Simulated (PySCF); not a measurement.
# Ti(NMeEt)2(OMe)2: NMR shifts and electronic excitations at several levels of theory

Aim: compute the NMR shifts and electronic excitations of Ti(NMeEt)2(OMe)2 (`CC[N](C)[Ti]([O]C)([O]C)[N](C)CC`) at several levels, and see how far they spread and what each costs.

The runs use PySCF 2.14.0, with density-fitted response routines of our own; the level of theory stands in each step. All values are computed, except where a source is named. Atoms count from 0, in the outputs and in this text.

### 1 The molecule as given

35 atoms, charge 0, multiplicity 1; geometry from: GFN2-xTB. The atoms were then displaced at random by about 0.03 Å, so the start is not that level's minimum.

Bonds of the start (Å): Ti0–N1 1.83, Ti0–N13 1.76, Ti0–O25 1.89, Ti0–O30 1.73, N1–C2 1.47, N1–C3 1.53, C2–H5 1.10, C2–H6 1.15, C2–H7 1.01, C3–C4 1.44, C3–H8 1.20, C3–H9 1.05, C4–H10 1.10, C4–H11 1.06, C4–H12 1.16, N13–C14 1.43, N13–C15 1.44, C14–H17 1.10, C14–H18 1.10, C14–H19 1.17, C15–C16 1.57, C15–H20 1.06, C15–H21 1.15, C16–H22 1.11, C16–H23 1.12, C16–H24 1.04, O25–C26 1.33, C26–H27 1.12, C26–H28 1.15, C26–H29 1.07 and more.

### 2 Geometry optimisation at PBE0-D3(BJ)/def2-SVP

The job: settings as JSON, then the geometry in Å.

```
{"job": {"xc": "PBE0", "basis": "def2-SVP", "d3": "d3bj", "grid": 1, "maxiter": 40, "shake": 0.03, "kind": "geom"}, "charge": 0, "multiplicity": 1}
Ti    -0.506400     0.037270    -0.158130
N     -0.716320     0.000050     1.664190
C     -1.700740     0.878760     2.313170
C      0.502780    -0.387730     2.497210
C      1.465210     0.675710     2.659560
H     -1.998670     0.447230     3.276840
H     -1.183520     1.868840     2.583130
H     -2.463360     1.056990     1.674980
H      0.022220    -0.680880     3.560930
H      0.868450    -1.278870     2.067350
H      2.292530     0.298850     3.281650
H      1.826750     1.019460     1.723420
H      0.978240     1.579670     3.198650
N      1.180870     0.249990    -0.595340
C      1.699620     1.457710    -1.170590
C      1.874150    -0.873370    -1.171740
C      1.365160    -1.228130    -2.610330
H      2.780010     1.588080    -1.034180
H      1.486200     1.576790    -2.241930
H      1.167740     2.345090    -0.623550
H      2.919640    -0.753470    -1.271340
H      1.706710    -1.835950    -0.558220
H      1.813960    -2.163740    -3.013260
H      0.255190    -1.349770    -2.580210
H      1.672420    -0.515420    -3.303660
O     -1.412700     1.591270    -0.750270
C     -2.069700     1.518950    -1.904470
H     -1.403730     1.203650    -2.741620
H     -2.336120     2.585740    -2.230870
H     -3.004560     1.003750    -1.949040
O     -1.300570    -1.371930    -0.776240
C     -1.845040    -2.451860    -0.148410
H     -1.172440    -2.786540     0.686490
H     -2.112180    -3.233570    -0.791390
H     -2.796930    -2.069380     0.386460
```

Launch:

```console
$ OMP_NUM_THREADS=2 python probes_run.py task.json out
```

One launch serves the whole session: the jobs run in the order shown.

The program printed:

```text
step   0  E = -1426.18934271  max force = 0.104467
step   1  E = -1426.25609410  max force = 0.030535
step   2  E = -1426.26390919  max force = 0.010764
step   3  E = -1426.26721995  max force = 0.009785
step   4  E = -1426.26942326  max force = 0.010536
step   5  E = -1426.27139684  max force = 0.012911
step   6  E = -1426.27275070  max force = 0.010483
step   7  E = -1426.27360647  max force = 0.004034
step   8  E = -1426.27405504  max force = 0.002573
step   9  E = -1426.27442964  max force = 0.003356
step  10  E = -1426.27477590  max force = 0.003017
step  11  E = -1426.27508666  max force = 0.003094
step  12  E = -1426.27530379  max force = 0.002555
step  13  E = -1426.27545536  max force = 0.002872
step  14  E = -1426.27555974  max force = 0.002776
step  15  E = -1426.27564907  max force = 0.002840
step  16  E = -1426.27570158  max force = 0.002451
step  17  E = -1426.27578870  max force = 0.002168
step  18  E = -1426.27585471  max force = 0.001665
step  19  E = -1426.27588763  max force = 0.001021
step  20  E = -1426.27590266  max force = 0.001054
step  21  E = -1426.27591394  max force = 0.001181
step  22  E = -1426.27592578  max force = 0.001214
step  23  E = -1426.27594169  max force = 0.001270
step  24  E = -1426.27595654  max force = 0.001013
step  25  E = -1426.27597446  max force = 0.000772
step  26  E = -1426.27599492  max force = 0.000704
step  27  E = -1426.27602025  max force = 0.000698
step  28  E = -1426.27605343  max force = 0.000715
step  29  E = -1426.27609161  max force = 0.000673
step  30  E = -1426.27611426  max force = 0.000693
step  31  E = -1426.27611924  max force = 0.000657
step  32  E = -1426.27612215  max force = 0.001029
step  33  E = -1426.27611949  max force = 0.001104
step  34  E = -1426.27612558  max force = 0.000805
step  35  E = -1426.27613011  max force = 0.000602
step  36  E = -1426.27612998  max force = 0.000578
step  37  E = -1426.27612921  max force = 0.000536
step  38  E = -1426.27612894  max force = 0.000503
step  39  E = -1426.27612881  max force = 0.000485
step  40  E = -1426.27612873  max force = 0.000478
optimisation not converged
```

Run time: 30 min. Hardware: 2 threads of Intel Xeon Platinum 8488C, shared host; peak memory 3 GiB.

Along the way: (not every step is listed)

```csv
step,energy from step 0 (eV),largest force component (eV/Å)
0,0.0000,5.3719
1,-1.8164,1.5702
2,-2.0291,0.5535
3,-2.1191,0.5032
4,-2.1791,0.5418
5,-2.2328,0.6639
6,-2.2696,0.5391
7,-2.2929,0.2074
8,-2.3051,0.1323
10,-2.3248,0.1551
12,-2.3391,0.1314
14,-2.3461,0.1427
16,-2.3499,0.1260
18,-2.3541,0.0856
20,-2.3554,0.0542
22,-2.3560,0.0624
24,-2.3569,0.0521
26,-2.3579,0.0362
28,-2.3595,0.0368
30,-2.3612,0.0356
32,-2.3614,0.0529
34,-2.3615,0.0414
35,-2.3616,0.0310
36,-2.3616,0.0297
37,-2.3616,0.0276
38,-2.3616,0.0259
39,-2.3616,0.0249
40,-2.3616,0.0246
```

Close pairs (by a distance rule), those that changed most:

```csv
bond,before (Å),after (Å),change (Å)
Ti0–C26,2.773,3.094,+0.321
Ti0–C31,2.826,3.045,+0.219
Ti0–C15,2.743,2.882,+0.139
Ti0–C14,2.812,2.942,+0.130
Ti0–N13,1.756,1.880,+0.124
Ti0–O25,1.894,1.789,-0.105
Ti0–C3,2.872,2.974,+0.102
C3–H8,1.203,1.109,-0.094
```

The final coordinates are the input of the step that follows.

The optimisation stopped before it met its thresholds, so this geometry is not quite a stationary point, and what follows inherits that.

```csv
at the end point,value
point group (found at 0.08 Å tolerance),C1
"rotational constants (GHz, main isotopes)","0.599, 0.536, 0.465"
dipole moment (D),0.30
```

### 3 Nuclear shieldings: PBE0/pcSseg-2+pcSseg-1

The job: settings as JSON, then the geometry in Å.

```
{"job": {"kind": "nmr", "xc": "PBE0", "basis": {"default": "pcSseg-1", "Ti": "pcSseg-2"}}, "charge": 0, "multiplicity": 1}
Ti    -0.673499     0.144096    -0.284834
N     -0.506662     0.189213     1.596527
C     -1.598179     0.710974     2.376717
C      0.680129    -0.148222     2.347204
C      1.551530     1.053087     2.692878
H     -1.960473    -0.023523     3.124100
H     -1.332067     1.634804     2.927565
H     -2.450376     0.967122     1.726536
H      0.391558    -0.679943     3.277227
H      1.281556    -0.866490     1.765566
H      2.435358     0.748951     3.275617
H      1.896332     1.543222     1.769557
H      0.999706     1.798229     3.286511
N      1.075617     0.076729    -0.969761
C      1.796241     1.215442    -1.472625
C      1.743945    -1.199496    -1.096059
C      1.736285    -1.771789    -2.507532
H      2.754849     1.360687    -0.935182
H      2.035970     1.131139    -2.550349
H      1.197432     2.129282    -1.342460
H      2.786563    -1.106219    -0.728180
H      1.254926    -1.924013    -0.420459
H      2.266846    -2.735968    -2.544990
H      0.699047    -1.932065    -2.838807
H      2.225109    -1.094425    -3.224344
O     -1.520508     1.617492    -0.843938
C     -2.473999     2.314308    -1.558977
H     -2.230677     2.340505    -2.637121
H     -2.540269     3.359883    -1.206565
H     -3.477320     1.861320    -1.453409
O     -1.500061    -1.383414    -0.747805
C     -2.051404    -2.570989    -0.306685
H     -1.356813    -3.124942     0.353260
H     -2.296150    -3.228150    -1.161154
H     -2.985673    -2.403596     0.261209
```

With the program's defaults for keys left out, this is: GIAO PBE0/pcSseg-1 Ti:pcSseg-2 NMR shielding, non-relativistic, gas phase.

The program printed:

```text
coarse grid: 123880 points
cycle   1  E = -1426.4175362038  dE =  1.032e+00  |g| = 1.272e+00  |ddm| = 5.096e+00
cycle   2  E = -1423.9354339592  dE =  2.482e+00  |g| = 4.373e+00  |ddm| = 2.532e+00
cycle   3  E = -1426.5787325850  dE = -2.643e+00  |g| = 8.051e-01  |ddm| = 1.788e+00
cycle   4  E = -1426.6993665339  dE = -1.206e-01  |g| = 3.620e-01  |ddm| = 9.927e-01
cycle   5  E = -1426.7207565019  dE = -2.139e-02  |g| = 1.364e-01  |ddm| = 2.464e-01
cycle   6  E = -1426.7246658325  dE = -3.909e-03  |g| = 1.836e-02  |ddm| = 1.021e-01
cycle   7  E = -1426.7247185778  dE = -5.275e-05  |g| = 9.648e-03  |ddm| = 1.970e-02
cycle   8  E = -1426.7247379769  dE = -1.940e-05  |g| = 2.291e-03  |ddm| = 6.329e-03
cycle   9  E = -1426.7247388390  dE = -8.620e-07  |g| = 1.001e-03  |ddm| = 1.626e-03
final grid: 265504 points
cycle  10  E = -1426.7248449620  dE =  4.484e-07  |g| = 2.360e-03  |ddm| = 5.032e-03
cycle  11  E = -1426.7248387867  dE =  6.175e-06  |g| = 6.194e-03  |ddm| = 4.503e-03
cycle  12  E = -1426.7248458693  dE = -7.083e-06  |g| = 8.741e-04  |ddm| = 3.348e-03
cycle  13  E = -1426.7248460188  dE = -1.496e-07  |g| = 4.774e-05  |ddm| = 5.105e-04
cycle  14  E = -1426.7248460193  dE = -4.693e-10  |g| = 1.911e-05  |ddm| = 5.761e-05
converged SCF energy = -1426.7248460193

GIAO shielding tensors (ppm)
atom      isotropic    diamagn.    paramagn.     s11        s22        s33       span
  0 Ti    -338.819    1619.232   -1958.050   -461.707   -321.975   -232.774    228.934
  1 N       23.840     335.611    -311.770   -307.100    159.287    219.334    526.433
  2 C      144.709     246.759    -102.050    117.569    141.310    175.249     57.680
  3 C      130.898     246.659    -115.761    108.895    123.650    160.149     51.255
  4 C      168.432     249.370     -80.938    146.238    175.076    183.980     37.742
  5 H       28.985      30.396      -1.411     25.286     27.367     34.303      9.017
  6 H       28.361      31.121      -2.761     24.217     27.772     33.093      8.876
  7 H       27.740      32.892      -5.151     25.335     26.402     31.484      6.150
  8 H       28.957      32.000      -3.043     25.230     28.560     33.081      7.852
  9 H       27.422      35.657      -8.236     24.014     25.776     32.476      8.462
 10 H       30.598      28.969       1.629     27.070     27.754     36.971      9.901
 11 H       30.569      33.698      -3.129     26.769     28.882     36.056      9.287
 12 H       29.856      30.740      -0.885     25.440     29.327     34.800      9.360
 13 N        3.288     336.662    -333.374   -357.369    152.714    214.520    571.890
 14 C      142.313     247.802    -105.489    115.714    135.347    175.877     60.163
 15 C      133.861     247.665    -113.804    111.937    132.888    156.759     44.821
 16 C      170.719     247.737     -77.018    150.911    175.184    186.063     35.152
 17 H       28.884      31.518      -2.634     25.260     27.805     33.587      8.327
 18 H       28.231      31.230      -2.999     23.988     27.674     33.032      9.044
 19 H       27.129      33.416      -6.287     25.068     25.516     30.805      5.737
 20 H       28.820      32.813      -3.993     24.717     29.012     32.732      8.016
 21 H       27.209      35.980      -8.771     22.699     26.981     31.946      9.246
 22 H       30.519      27.904       2.616     26.724     27.930     36.905     10.181
 23 H       30.250      31.683      -1.433     26.483     28.355     35.912      9.429
 24 H       29.899      29.857       0.042     25.133     29.529     35.033      9.901
 25 O       70.282     409.394    -339.111   -127.892     57.399    281.339    409.231
 26 C      121.702     240.212    -118.510     90.370     94.367    180.370     90.000
 27 H       27.011      28.883      -1.872     24.081     25.710     31.242      7.161
 28 H       27.480      28.033      -0.554     24.273     25.629     32.538      8.265
 29 H       26.937      28.741      -1.804     24.292     25.607     30.913      6.621
 30 O       66.307     407.595    -341.288   -207.202     90.318    315.804    523.006
 31 C      122.236     242.615    -120.379     90.067     97.934    178.707     88.640
 32 H       27.048      31.364      -4.316     24.908     26.156     30.081      5.173
 33 H       27.687      28.162      -0.475     24.448     25.718     32.895      8.446
 34 H       27.030      29.527      -2.496     24.298     25.870     30.923      6.626
```

Wall time 2.6 min (2 threads of Intel Xeon Platinum 8488C, shared host); peak memory 3.3 GiB.

The references, computed at this level on geometries of the same kind, shield at (ppm): 1H TMS 31.27, 13C TMS 184.4, 15N NH3 265.7, 17O H2O 334.6, 49Ti TiCl4 -940. Their shielding less the atom's gives the shift. The references are single molecules in the gas phase, so shifts against H2O, NH3, PH3, H3PO4 or CFCl3 are not on the usual liquid scales and can be off by tens of ppm. Atoms listed in one row are averaged.

```csv
atoms,environment,σ (ppm),δ (ppm)
"C26, C31","carbon bonded to O, 3 H",122.0,62.4
"C3, C15","carbon bonded to C, N, 2 H",132.4,52.0
"C2, C14","carbon bonded to N, 3 H",143.5,40.9
"C4, C16","carbon bonded to C, 3 H",169.6,14.8
"H27, H28, H29, H32, H33, H34",hydrogen on a carbon bonded to O,27.20,4.07
"H8, H9, H20, H21","hydrogen on a carbon bonded to C, N",28.10,3.16
"H5, H6, H7, H17, H18, H19",hydrogen on a carbon bonded to N,28.22,3.05
"H10, H11, H12, H22, H23, H24",hydrogen on a carbon bonded to C,30.28,0.99
Ti0,"Ti bonded to 2 N, 2 O",-339,-601
"N1, N13","nitrogen bonded to 2 C, Ti",13.6,252.1
"O25, O30","oxygen bonded to C, Ti",68.3,266.3
```

Charges from the same density, by scheme (e):

```csv
atoms,Mulliken,IAO,Hirshfeld,ESP fit
Ti0,1.46,1.34,0.59,0.71
"N1, N13",-0.82,-0.47,-0.20,-0.27
"C2, C14",-0.09,-0.29,-0.07,-0.40
"C3, C15",-0.08,-0.13,-0.02,0.26
"C4, C16",-0.28,-0.42,-0.12,-0.39
"O25, O30",-0.67,-0.59,-0.26,-0.30
"C26, C31",0.00,-0.18,-0.03,-0.21
```

Mayer bond orders: Ti0–N1 0.92, Ti0–N13 0.92, Ti0–O25 0.93, Ti0–O30 0.95, N1–C2 0.99, N1–C3 0.97, C3–C4 1.05, N13–C14 0.99, N13–C15 0.97, C15–C16 1.05, O25–C26 0.94, O30–C31 0.94.

With diffuse functions Mulliken charges and Mayer bond orders lose their meaning; the other schemes are steadier.

Orbitals, density, ELF and potential are computed afterwards from the orbital file.

Frontier orbitals at PBE0/pcSseg-2+pcSseg-1, with the share of their density that lies nearest to each atom:

```csv
orbital,energy (eV),lies on
HOMO,-5.77,N1 40 %; N13 19 %
LUMO,-0.25,Ti0 71 %
```

ELF in a plane through or near 7 of the atoms.

Ten even steps from ' ' (0.00) to '@' (1.00):
```
                                                        
                                                        
                                                        
                              ..**@@@@**                
                                **@@@@**                
              ..%%@@%%..        ..++==::                
              ..@@@@@@--  --%%****%%**..                
        ::--....##@@%%::  ..%%%%::::++..                
      ..++##****##--..==..    ::##%%==  ..::..          
        --++==..##++==::..    ##==..%%++####==..        
        ..==@@@@++        ++**--%%**##..::**::          
        ..##@@@@%%    ....++**::  ..##@@%%==            
          ..##%%    ..++++--..      @@@@@@##            
                    ..==++==::      ==@@%%==            
                        ....                            
                                                        
                                                        
                                                        
                                                        
                                                        
```
The map spans 13.4 Å across and 12.9 Å up, centred on the molecule. Atoms in the plane (x, y in Å): N1 (1.6, 0.3), C2 (2.9, -0.3), C3 (1.6, 1.7), H7 (2.8, -1.4), C15 (-2.1, 1.1), C16 (-3.5, 0.4), H23 (-3.4, -0.7).

log10 of the density (e/Å³) in the same plane.

Ten even steps from ' ' (-4.0) to '@' (1.3):
```
                                                        
                                                        
                              ..::::::::..              
                            ..--========::..            
            ....::::::::..::--==++****++--::..          
          ..::--======--::--==++++****++==--::          
      ..::----==**##**++====++**######**==--::..        
    ..--==++++++######**==++**####%%##++==--::..        
    ::==++**######@@%%**++++++**####**++++++==--..      
    ::==++##@@%%####******++**##%%@@######**++==::      
    ::--++**####**++++++**##%%########%%%%##++==::      
    ..::==++****++====++**%%%%**++++**####**==--..      
      ..::--====----==++******++====++****++--::        
          ..::::::::==++++++++==----======--::..        
                  ..::--====----::....::....            
                      ....::::::....                    
                            ........                    
                                                        
                                                        
                                                        
```
The map spans 13.4 Å across and 12.9 Å up, centred on the molecule. Atoms in the plane (x, y in Å): N1 (1.6, 0.3), C2 (2.9, -0.3), C3 (1.6, 1.7), H7 (2.8, -1.4), C15 (-2.1, 1.1), C16 (-3.5, 0.4), H23 (-3.4, -0.7).

On the surface of density 0.002 e/bohr³ the electrostatic potential runs from -1.15 V near O30 to 0.52 V near H7.

### 4 Excited states and response: PBE0/def2-SVPD

Settings changed since step 3:

```diff
@@ -1,2 +1,2 @@
-{"job": {"kind": "nmr", "xc": "PBE0", "basis": {"default": "pcSseg-1", "Ti": "pcSseg-2"}}, "charge": 0, "multiplicity": 1}
+{"job": {"kind": "uv", "xc": "PBE0", "basis": "def2-SVPD", "ip": false, "nstates": 15}, "charge": 0, "multiplicity": 1}
 Ti    -0.673499     0.144096    -0.284834
```

With the program's defaults for keys left out, this is: TDDFT PBE0/def2-SVPD, vertical, gas phase, core orbitals frozen in the response.

The program printed:

```text
coarse grid: 123880 points
cycle   1  E = -1425.9873826957  dE =  9.243e-01  |g| = 1.188e+00  |ddm| = 1.023e+01
cycle   2  E = -1423.8465487485  dE =  2.141e+00  |g| = 3.814e+00  |ddm| = 8.083e+00
cycle   3  E = -1426.1451680894  dE = -2.299e+00  |g| = 7.273e-01  |ddm| = 6.078e+00
cycle   4  E = -1426.2518126153  dE = -1.066e-01  |g| = 3.577e-01  |ddm| = 2.199e+00
cycle   5  E = -1426.2779128825  dE = -2.610e-02  |g| = 1.289e-01  |ddm| = 6.105e-01
cycle   6  E = -1426.2815671488  dE = -3.654e-03  |g| = 1.800e-02  |ddm| = 1.827e-01
cycle   7  E = -1426.2816235247  dE = -5.638e-05  |g| = 9.233e-03  |ddm| = 4.911e-02
cycle   8  E = -1426.2816423022  dE = -1.878e-05  |g| = 2.086e-03  |ddm| = 1.436e-02
cycle   9  E = -1426.2816431050  dE = -8.029e-07  |g| = 9.697e-04  |ddm| = 4.524e-03
final grid: 265504 points
cycle  10  E = -1426.2817417970  dE =  1.639e-07  |g| = 2.253e-03  |ddm| = 3.139e-02
cycle  11  E = -1426.2817355958  dE =  6.201e-06  |g| = 5.798e-03  |ddm| = 1.178e-02
cycle  12  E = -1426.2817427379  dE = -7.142e-06  |g| = 8.014e-04  |ddm| = 9.535e-03
cycle  13  E = -1426.2817428813  dE = -1.434e-07  |g| = 4.879e-05  |ddm| = 1.316e-03
cycle  14  E = -1426.2817428818  dE = -4.902e-10  |g| = 2.291e-05  |ddm| = 1.694e-04
converged SCF energy = -1426.2817428818

Static polarisability (au): isotropic 171.111, principal 161.560 170.592 181.181

Singlet excitations
state   eV       nm        f      main configurations
  1   3.9314    315.4   0.00847   H->L 0.88
  2   4.0703    304.6   0.01988   H->L+1 0.77, H-1->L 0.14
  3   4.4010    281.7   0.02290   H-1->L 0.59, H-1->L+1 0.23, H->L+1 0.09
  4   4.6389    267.3   0.05549   H->L+3 0.52, H-1->L+1 0.20, H-1->L 0.13
  5   4.8238    257.0   0.03212   H-1->L+1 0.27, H->L+4 0.27, H->L+3 0.14
  6   4.9204    252.0   0.03181   H->L+2 0.36, H-1->L+1 0.12, H-1->L+3 0.11
  7   5.0790    244.1   0.00648   H-1->L+3 0.36, H->L+5 0.29, H->L+2 0.19
  8   5.2271    237.2   0.03224   H-1->L+3 0.26, H->L+4 0.24, H-1->L+4 0.22
  9   5.2437    236.4   0.03659   H->L+5 0.49, H->L+2 0.17, H->L+4 0.09
 10   5.3758    230.6   0.04747   H-1->L+2 0.34, H-1->L+4 0.29, H->L+4 0.10
 11   5.6484    219.5   0.02546   H-1->L+5 0.47, H-1->L+2 0.18, H-1->L+4 0.14
 12   5.7029    217.4   0.01142   H-1->L+2 0.29, H-1->L+5 0.25, H-1->L+4 0.22
 13   5.7230    216.6   0.01002   H-2->L 0.85
 14   5.8555    211.7   0.00060   H-3->L 0.49, H-2->L+1 0.42
 15   5.9137    209.7   0.00537   H->L+6 0.64, H-3->L+1 0.20

Triplet excitations (Tamm-Dancoff, eV): 3.5436 3.5969 3.9429 4.0885
```

Wall time 4.4 min (2 threads of Intel Xeon Platinum 8488C, shared host); peak memory 3.6 GiB.

Frontier orbitals and where they lie:

```csv
orbital,eV,atoms
HOMO−3,-7.85,"O30 26 %, O25 23 %, C31 7 %"
HOMO−2,-7.77,"O30 35 %, O25 25 %, C31 10 %"
HOMO−1,-6.37,"N13 34 %, N1 15 %, Ti0 12 %"
HOMO,-5.85,"N1 36 %, N13 17 %, Ti0 7 %"
LUMO,-0.37,"Ti0 72 %, O25 6 %, O30 5 %"
LUMO+1,-0.27,"Ti0 70 %, N13 6 %, N1 5 %"
LUMO+2,0.17,"Ti0 42 %, C31 5 %"
```

With each of the 15 states as a Gaussian band of 0.4 eV half-width at 1/e, the curve within the window shown has maxima at 240 nm (ε 6,700) L/(mol cm). Beyond the last state computed it falls off for lack of states. The curve at chosen wavelengths:

| nm | ε (L/mol/cm) |
| --- | --- |
| 200 | 486 |
| 207 | 1447 |
| 214 | 2921 |
| 221 | 4541 |
| 228 | 5876 |
| 234 | 6535 |
| 241 | 6722 |
| 248 | 6550 |
| 255 | 6243 |
| 262 | 5802 |
| 269 | 5174 |
| 276 | 4407 |
| 283 | 3631 |
| 289 | 3043 |
| 296 | 2484 |
| 303 | 2042 |
| 310 | 1675 |
| 317 | 1348 |
| 324 | 1052 |
| 331 | 789 |
| 338 | 567 |
| 344 | 414 |
| 351 | 276 |
| 358 | 177 |
| 365 | 110 |
| 372 | 67 |

Leading natural transition orbitals of singlet state 4: the hole lies on N13 44 %; N1 17 %; Ti0 6 %; the particle on Ti0 65 %; O30 9 %.

Leading natural transition orbitals of singlet state 1: the hole lies on N1 50 %; N13 11 %; Ti0 7 %; the particle on Ti0 72 %; N13 6 %.

Further results of this job:

```csv
property,computed
dipole moment (D),0.28
polarisability (Å³),25.36
HOMO–LUMO gap (eV),5.48
−ε(HOMO) (eV),5.85
```

(Part 1 of 2 ends here.)
